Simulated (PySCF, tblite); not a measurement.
**C7H15B2N: geometry, infrared bands and NMR shifts**

Aim: predict the infrared bands and NMR shifts of C7H15B2N (`BN(B(C)C#C)C(C)(C)C`).

Computed with tblite 0.8.0 and PySCF 2.14.0, with density-fitted response routines of our own, on a single molecule in the gas phase. Atoms are numbered from 0 throughout.

## Step 1: Starting geometry

25 atoms, charge 0, multiplicity 1; geometry from: force field or distance geometry start.

Bonds of the start (Å): B0–N1 1.54, N1–B2 1.56, B2–C3 1.57, B2–C4 1.54, C4–C5 1.21, N1–C6 1.49, C6–C7 1.54, C6–C8 1.55, C6–C9 1.54, B0–H10 1.18, B0–H11 1.18, C3–H12 1.10, C3–H13 1.11, C3–H14 1.11, C5–H15 1.05, C7–H16 1.11, C7–H17 1.12, C7–H18 1.12, C8–H19 1.11, C8–H20 1.11, C8–H21 1.12, C9–H22 1.10, C9–H23 1.10, C9–H24 1.11.

## Step 2: Relaxing the molecule with GFN2-xTB

Job settings and geometry (Å):

```
{"job": {"kind": "relax", "xc": "GFN2-xTB", "basis": "xTB"}, "charge": 0, "multiplicity": 1}
B      0.426800    -1.301100    -1.889100
N      0.139500    -0.808800    -0.463000
B      1.470500    -0.300100     0.168200
C      2.065600    -1.031900     1.422600
C      2.252400     0.865900    -0.455900
C      2.867800     1.776100    -0.958200
C     -1.067800     0.050600    -0.276000
C     -2.319200    -0.705000    -0.765300
C     -1.285600     0.336600     1.234000
C     -0.973800     1.394300    -1.026300
H      0.519700    -2.456800    -2.102500
H      0.715200    -0.535600    -2.735300
H      3.058200    -1.453800     1.187800
H      2.172100    -0.320000     2.266400
H      1.390100    -1.857000     1.742500
H      3.413200     2.576400    -1.375900
H     -2.300700    -0.849200    -1.867600
H     -2.390100    -1.714500    -0.287200
H     -3.253800    -0.142300    -0.525300
H     -1.307000    -0.607700     1.816700
H     -0.485900     0.988200     1.648200
H     -2.252000     0.877400     1.399700
H     -0.791200     1.247000    -2.102700
H     -0.161300     2.021300    -0.626300
H     -1.913700     1.974100    -0.917000
```

The run is started by

```sh
$ OMP_NUM_THREADS=1 python probes_run.py task.json out
```

This one command runs all jobs of the session in turn.

Standard output:

```text
step      E/eV     max force
  0    -760.51789    1.757
  1    -760.68336    0.905
  2    -760.76511    0.620
  3    -760.79375    0.960
  4    -760.81740    1.466
  5    -760.84336    0.353
  6    -760.85806    0.511
  7    -760.89679    0.800
  8    -760.91974    0.512
  9    -760.94648    0.446
 10    -760.97455    0.559
 11    -761.02257    1.025
 12    -761.08439    1.056
 13    -761.17335    0.923
 14    -761.27750    0.892
 15    -761.40578    1.246
 16    -761.51585    1.065
 17    -761.55399    1.300
 18    -761.64706    0.816
 19    -761.69518    0.602
 20    -761.77827    0.552
 21    -761.80291    0.516
 22    -761.84013    0.364
 23    -761.86936    0.340
 24    -761.89583    0.454
 25    -761.92495    0.514
 26    -761.94287    0.346
 27    -761.95890    0.331
 28    -761.96989    0.273
 29    -761.98833    0.308
 30    -761.99952    0.284
 31    -762.01225    0.213
 32    -762.02074    0.180
 33    -762.02623    0.128
 34    -762.02938    0.140
 35    -762.03233    0.149
 36    -762.03540    0.169
 37    -762.03830    0.142
 38    -762.04074    0.131
 39    -762.04321    0.123
 40    -762.04655    0.145
 41    -762.05036    0.157
 42    -762.05311    0.088
 43    -762.05448    0.086
 44    -762.05544    0.085
 45    -762.05678    0.097
 46    -762.05854    0.098
 47    -762.06024    0.077
 48    -762.06156    0.101
 49    -762.06282    0.091
 50    -762.06447    0.098
 51    -762.06653    0.087
 52    -762.06834    0.074
 53    -762.06975    0.086
 54    -762.07110    0.082
 55    -762.07279    0.093
 56    -762.07453    0.080
 57    -762.07592    0.091
 58    -762.07697    0.073
 59    -762.07803    0.079
 60    -762.07918    0.073
 61    -762.08030    0.062
 62    -762.08124    0.063
 63    -762.08211    0.061
 64    -762.08300    0.053
 65    -762.08386    0.060
 66    -762.08470    0.064
 67    -762.08571    0.065
 68    -762.08711    0.079
 69    -762.08901    0.098
 70    -762.09126    0.112
 71    -762.09373    0.138
 72    -762.09629    0.135
 73    -762.09932    0.116
 74    -762.10263    0.127
 75    -762.10606    0.120
 76    -762.10913    0.136
 77    -762.11254    0.128
 78    -762.11625    0.145
 79    -762.12189    0.184
 80    -762.12764    0.209
 81    -762.13436    0.189
 82    -762.13895    0.315
 83    -762.14510    0.165
 84    -762.14991    0.187
 85    -762.15788    0.211
 86    -762.16275    0.214
 87    -762.16861    0.155
 88    -762.17352    0.199
 89    -762.17939    0.241
 90    -762.18787    0.443
 91    -762.19697    0.331
 92    -762.20901    0.166
 93    -762.21344    0.509
 94    -762.21991    0.178
 95    -762.22658    0.208
 96    -762.23126    0.264
 97    -762.23576    0.157
 98    -762.24289    0.153
 99    -762.24786    0.161
100    -762.25179    0.153
101    -762.25431    0.107
102    -762.25596    0.100
103    -762.25783    0.082
104    -762.25981    0.107
105    -762.26306    0.150
106    -762.26530    0.120
107    -762.26679    0.174
108    -762.26805    0.081
109    -762.26972    0.074
110    -762.27137    0.073
111    -762.27260    0.065
112    -762.27345    0.068
113    -762.27421    0.052
114    -762.27493    0.044
115    -762.27534    0.034
116    -762.27559    0.029
117    -762.27581    0.028
118    -762.27608    0.029
119    -762.27640    0.041
120    -762.27676    0.042
121    -762.27713    0.037
122    -762.27750    0.045
123    -762.27787    0.040
124    -762.27821    0.038
125    -762.27848    0.033
126    -762.27869    0.026
127    -762.27885    0.024
128    -762.27902    0.027
129    -762.27919    0.026
130    -762.27937    0.029
131    -762.27953    0.028
132    -762.27970    0.021
133    -762.27989    0.028
134    -762.28012    0.033
135    -762.28038    0.036
136    -762.28065    0.038
137    -762.28090    0.037
138    -762.28110    0.036
139    -762.28123    0.022
140    -762.28131    0.022
141    -762.28138    0.018
142    -762.28147    0.030
143    -762.28163    0.036
144    -762.28185    0.030
145    -762.28210    0.036
146    -762.28237    0.036
147    -762.28264    0.035
148    -762.28288    0.036
149    -762.28310    0.027
150    -762.28328    0.026
151    -762.28342    0.031
152    -762.28352    0.026
153    -762.28361    0.021
154    -762.28372    0.022
155    -762.28383    0.025
156    -762.28395    0.020
157    -762.28405    0.019
158    -762.28415    0.017
159    -762.28424    0.019
160    -762.28434    0.021
161    -762.28442    0.017
162    -762.28449    0.018
163    -762.28455    0.017
164    -762.28461    0.015
165    -762.28465    0.012
166    -762.28468    0.013
167    -762.28472    0.012
168    -762.28476    0.014
169    -762.28480    0.012
170    -762.28484    0.013
171    -762.28487    0.011
172    -762.28489    0.010
```

Relaxation path: (not every step is listed)

```
step  energy from step 0 (eV)  largest force (eV/Å)
   0                   0.0000                1.7572
   1                  -0.1655                0.9051
   2                  -0.2472                0.6198
   3                  -0.2759                0.9598
   4                  -0.2995                1.4664
   5                  -0.3255                0.3529
   6                  -0.3402                0.5109
   7                  -0.3789                0.7997
   8                  -0.4019                0.5116
  23                  -1.3515                0.3403
  38                  -1.5229                0.1311
  53                  -1.5519                0.0864
  68                  -1.5692                0.0791
  83                  -1.6272                0.1651
  98                  -1.7250                0.1526
 113                  -1.7563                0.0519
 128                  -1.7611                0.0269
 143                  -1.7637                0.0356
 158                  -1.7663                0.0166
 167                  -1.7668                0.0120
 168                  -1.7669                0.0140
 169                  -1.7669                0.0117
 170                  -1.7670                0.0132
 171                  -1.7670                0.0110
 172                  -1.7670                0.0101
```

Close pairs (by a distance rule), those that changed most:

```
  bond  before (Å)  after (Å)  change (Å)
 B0–N1       1.536      1.406      -0.130
 N1–B2       1.558      1.439      -0.120
C8–H21       1.120      1.087      -0.032
C7–H17       1.119      1.087      -0.032
C7–H18       1.117      1.088      -0.029
C3–H14       1.113      1.086      -0.027
C7–H16       1.112      1.085      -0.027
C8–H20       1.112      1.085      -0.027
```

The final coordinates are the input of the step that follows.

## Step 3: Harmonic vibrations with GFN2-xTB

Job settings and geometry (Å):

```
{"job": {"kind": "ir", "xc": "GFN2-xTB", "basis": "xTB"}, "charge": 0, "multiplicity": 1}
B      0.156204    -1.829604    -1.308410
N      0.131843    -0.707287    -0.462178
B      1.372770    -0.332152     0.161615
C      2.409872    -1.399575     0.714639
C      1.823508     1.114082     0.308582
C      2.308104     2.211789     0.419411
C     -1.028070     0.211083    -0.420398
C     -2.341686    -0.537509    -0.685400
C     -1.142205     0.824835     0.982615
C     -0.855671     1.315237    -1.469575
H      1.088631    -2.535069    -1.309084
H     -0.713982    -2.058136    -2.055542
H      3.249241    -1.509022     0.029116
H      2.834986    -1.064968     1.660226
H      1.979955    -2.385208     0.866347
H      2.702842     3.182808     0.511741
H     -2.451757    -0.798222    -1.732525
H     -2.383245    -1.448314    -0.092979
H     -3.181117     0.095627    -0.407605
H     -1.237871     0.036163     1.726155
H     -0.271101     1.425136     1.223924
H     -2.022261     1.461221     1.037886
H     -0.760290     0.875042    -2.459985
H      0.037986     1.898094    -1.262584
H     -1.717621     1.978096    -1.463485
```

Standard output:

```text
mode    cm-1     km/mol
  1      46.5      0.75
  2      65.6      0.24
  3     127.9      0.50
  4     131.1      0.34
  5     151.6      0.32
  6     177.6      0.18
  7     218.2      0.53
  8     233.0      0.22
  9     245.8      0.43
 10     266.0      0.15
 11     268.5      0.35
 12     314.5      0.13
 13     343.6      1.76
 14     366.1      0.04
 15     409.5      0.15
 16     418.7      0.61
 17     440.5      2.93
 18     462.4      7.87
 19     508.9      1.27
 20     556.3      4.92
 21     632.5      1.48
 22     666.2     19.06
 23     689.3     14.77
 24     773.8      2.48
 25     839.9     66.72
 26     854.2    155.43
 27     862.6      2.19
 28     900.1      3.76
 29     950.6      0.04
 30     954.2      2.68
 31     960.8      0.24
 32     983.0      6.35
 33    1035.2      1.58
 34    1039.1      3.35
 35    1118.1    101.07
 36    1172.6      8.63
 37    1228.9     61.88
 38    1230.1     17.39
 39    1237.8     26.86
 40    1271.1    252.85
 41    1348.9    392.10
 42    1384.7     18.82
 43    1397.0      8.45
 44    1400.6      1.89
 45    1422.6      6.88
 46    1480.7      0.10
 47    1488.3      0.88
 48    1489.7      1.45
 49    1490.7      0.86
 50    1495.9      3.24
 51    1497.3      0.12
 52    1504.8      0.99
 53    1514.7      7.48
 54    2198.2     26.31
 55    2643.9    172.09
 56    2655.2    165.53
 57    3006.6     30.39
 58    3021.9     24.02
 59    3028.8     18.99
 60    3030.4      1.44
 61    3032.3      9.08
 62    3033.6     10.47
 63    3039.8     88.12
 64    3040.9     59.36
 65    3051.3     45.09
 66    3051.7      5.27
 67    3065.8     27.39
 68    3070.1     17.98
 69    3356.8      2.12
```

The strongest bands and the atoms that carry them (share of the mass-weighted mode):

| cm⁻¹ | km/mol | atoms |
| --- | --- | --- |
| 840 | 66.7 | H12 36 %, B2 21 %, C3 16 %, H13 13 % |
| 854 | 155.4 | H10 35 %, H11 35 %, B0 25 % |
| 1118 | 101.1 | B2 67 %, C3 10 % |
| 1271 | 252.8 | B2 28 %, N1 25 %, C6 17 %, H11 10 % |
| 1349 | 392.1 | N1 37 %, B0 34 % |
| 2644 | 172.1 | H11 71 %, H10 25 % |
| 2655 | 165.5 | H10 67 %, H11 22 %, B0 11 % |
| 3040 | 88.1 | H17 35 %, H24 31 %, H21 16 % |

## Step 4: Shielding tensors: PBE0/pcSseg-1

Same as in step 3 but for these lines:

```diff
@@ -1,2 +1,2 @@
-{"job": {"kind": "ir", "xc": "GFN2-xTB", "basis": "xTB"}, "charge": 0, "multiplicity": 1}
+{"job": {"kind": "nmr", "xc": "PBE0", "basis": "pcSseg-1"}, "charge": 0, "multiplicity": 1}
 B      0.156204    -1.829604    -1.308410
```

Method: GIAO PBE0/pcSseg-1 NMR shielding, non-relativistic, gas phase.

Standard output:

```text
coarse grid: 20136 points
cycle   1  E = -379.5525027449  dE =  9.909e-01  |g| = 5.872e-01  |ddm| = 4.270e+00
cycle   2  E = -379.5342499484  dE =  1.825e-02  |g| = 6.527e-01  |ddm| = 1.092e+00
cycle   3  E = -379.6338648019  dE = -9.961e-02  |g| = 2.011e-01  |ddm| = 6.130e-01
cycle   4  E = -379.6437180548  dE = -9.853e-03  |g| = 4.177e-02  |ddm| = 1.640e-01
cycle   5  E = -379.6441095050  dE = -3.915e-04  |g| = 1.475e-02  |ddm| = 3.855e-02
cycle   6  E = -379.6441586288  dE = -4.912e-05  |g| = 4.097e-03  |ddm| = 1.370e-02
cycle   7  E = -379.6441621026  dE = -3.474e-06  |g| = 9.785e-04  |ddm| = 3.794e-03
final grid: 192448 points
cycle   8  E = -379.7026572509  dE = -9.910e-05  |g| = 1.027e-02  |ddm| = 5.833e-02
cycle   9  E = -379.7026501285  dE =  7.122e-06  |g| = 1.162e-02  |ddm| = 1.911e-02
cycle  10  E = -379.7026838223  dE = -3.369e-05  |g| = 1.819e-03  |ddm| = 1.084e-02
cycle  11  E = -379.7026845180  dE = -6.957e-07  |g| = 6.384e-04  |ddm| = 1.875e-03
cycle  12  E = -379.7026845961  dE = -7.810e-08  |g| = 2.862e-04  |ddm| = 6.102e-04
cycle  13  E = -379.7026846158  dE = -1.974e-08  |g| = 7.255e-05  |ddm| = 2.336e-04
cycle  14  E = -379.7026846170  dE = -1.210e-09  |g| = 1.902e-05  |ddm| = 6.624e-05
cycle  15  E = -379.7026846171  dE = -7.731e-11  |g| = 4.014e-06  |ddm| = 1.749e-05
converged SCF energy = -379.7026846171

GIAO shielding tensors (ppm)
atom      isotropic    diamagn.    paramagn.     s11        s22        s33       span
  0 B       56.739     197.380    -140.642     17.375     28.060    124.782    107.407
  1 N       32.126     326.278    -294.152    -95.359    -19.785    211.523    306.882
  2 B       52.377     192.120    -139.743     -2.968     49.416    110.682    113.650
  3 C      169.740     251.419     -81.679    150.738    168.592    189.890     39.152
  4 C       88.981     259.077    -170.095    -25.417     -5.423    297.784    323.201
  5 C       67.904     262.240    -194.336     10.535     24.516    168.660    158.125
  6 C      129.921     240.667    -110.746    113.700    120.796    155.267     41.566
  7 C      150.640     248.699     -98.059    132.952    139.745    179.222     46.270
  8 C      152.506     250.939     -98.433    128.298    148.299    180.919     52.621
  9 C      152.686     248.265     -95.580    131.572    143.589    182.897     51.326
 10 H       26.320      32.322      -6.002     23.924     25.720     29.315      5.391
 11 H       26.142      32.665      -6.523     22.582     25.577     30.267      7.684
 12 H       30.584      28.299       2.285     27.380     28.248     36.125      8.745
 13 H       30.706      29.126       1.581     26.852     29.843     35.424      8.571
 14 H       30.855      31.355      -0.499     26.758     29.944     35.865      9.107
 15 H       28.057      34.070      -6.012     24.501     25.408     34.263      9.762
 16 H       29.689      31.849      -2.160     25.996     27.489     35.582      9.586
 17 H       30.618      31.454      -0.836     27.438     28.067     36.349      8.911
 18 H       30.540      31.231      -0.690     26.718     28.984     35.918      9.200
 19 H       30.659      32.591      -1.932     27.738     28.504     35.735      7.996
 20 H       28.380      32.933      -4.553     22.417     28.191     34.531     12.113
 21 H       30.763      32.786      -2.023     26.840     28.769     36.679      9.839
 22 H       30.613      31.687      -1.073     27.312     28.534     35.994      8.683
 23 H       28.575      31.921      -3.346     22.844     28.943     33.936     11.092
 24 H       30.528      31.600      -1.072     27.026     27.979     36.578      9.552
```

It took 2.7 min on 1 thread of Intel Xeon at 2.50GHz, shared host; peak memory 1.2 GiB.

The references, computed at this level on geometries of the same kind, shield at (ppm): 1H TMS 31.72, 13C TMS 186.9, 15N NH3 267.7, 11B BF3·OEt2 100.1. Their shielding less the atom's gives the shift. The references are single molecules in the gas phase, so shifts against H2O, NH3, PH3, H3PO4 or CFCl3 are not on the usual liquid scales and can be off by tens of ppm. Atoms listed in one row are averaged.

```
                             atoms                               environment  σ (ppm)  δ (ppm)  δ scaled to CDCl3
                                C5                    terminal alkyne carbon     67.9    119.0              114.2
                                C4                             alkyne carbon     89.0     97.9               93.7
                                C6  fully substituted sp3 carbon bonded to N    129.9     57.0               53.7
                        C7, C8, C9                             methyl carbon    151.9     35.0               32.2
                                C3                 methyl carbon bonded to B    169.7     17.2               14.9
                          H10, H11           hydrogen on a boron bonded to N    26.23     5.49                  –
                               H15      hydrogen on a terminal alkyne carbon    28.06     3.66               3.56
H16, H17, H18, H19, H20 and 4 more               hydrogen on a methyl carbon    30.04     1.68               1.69
                     H12, H13, H14   hydrogen on a methyl carbon bonded to B    30.72     1.00               1.05
                                B2                    boron bonded to 2 C, N     52.4     47.7                  –
                                B0                    boron bonded to N, 2 H     56.7     43.3                  –
                                N1                 nitrogen bonded to C, 2 B     32.1    235.6                  –
```

The scaled column applies a straight-line fit of computed shieldings to shifts measured in CDCl3 (root-mean-square error 0.16 ppm for H, 1.9 ppm for C).

Charges from the same density, by scheme (e):

```
     atoms  Mulliken    IAO  Hirshfeld  ESP fit
        B0      0.12   0.00       0.12     0.23
        N1     -0.59  -0.27      -0.14    -0.55
        B2      0.60   0.30       0.22     0.79
        C3     -0.51  -0.56      -0.19    -0.78
        C4     -0.08  -0.14      -0.09    -0.35
        C5     -0.24  -0.20      -0.07    -0.25
        C6     -0.35   0.16       0.08     0.80
C7, C8, C9     -0.17  -0.42      -0.12    -0.63
```

Mayer bond orders: B0–N1 1.25, N1–B2 1.06, B2–C3 1.04, B2–C4 0.97, C4–C5 2.53, N1–C6 0.82, C6–C7 1.04, C6–C8 1.04, C6–C9 1.02.

## Step 5: Results

| quantity | value |
| --- | --- |
| strongest single infrared mode (GFN2-xTB) | 1349 cm⁻¹, 392 km/mol |
| zero-point energy (GFN2-xTB) | 130.7 kcal/mol |
| 13C shifts against TMS (PBE0/pcSseg-1, means over atoms taken as alike) | 119.0, 97.9, 57.0, 35.0, 17.2 ppm |
| 1H shifts against TMS (PBE0/pcSseg-1, means over atoms taken as alike) | 5.49, 3.66, 1.68, 1.00 ppm |
| 11B shifts against BF3·OEt2 (PBE0/pcSseg-1) | 47.7, 43.3 ppm |
| 15N shifts against NH3 (PBE0/pcSseg-1) | 235.6 ppm |

Over 172 steps the energy fell by 1.767 eV; of the close pairs, B0–N1 changed most, 1.536 to 1.406 Å. All 69 modes are real, so the xTB geometry is a minimum. The strongest single mode, at 1349 cm⁻¹, moves mainly N1 and B0. Unscaled tight-binding wavenumbers are off by several per cent, some by more. Its intensities can rank the bands wrongly.
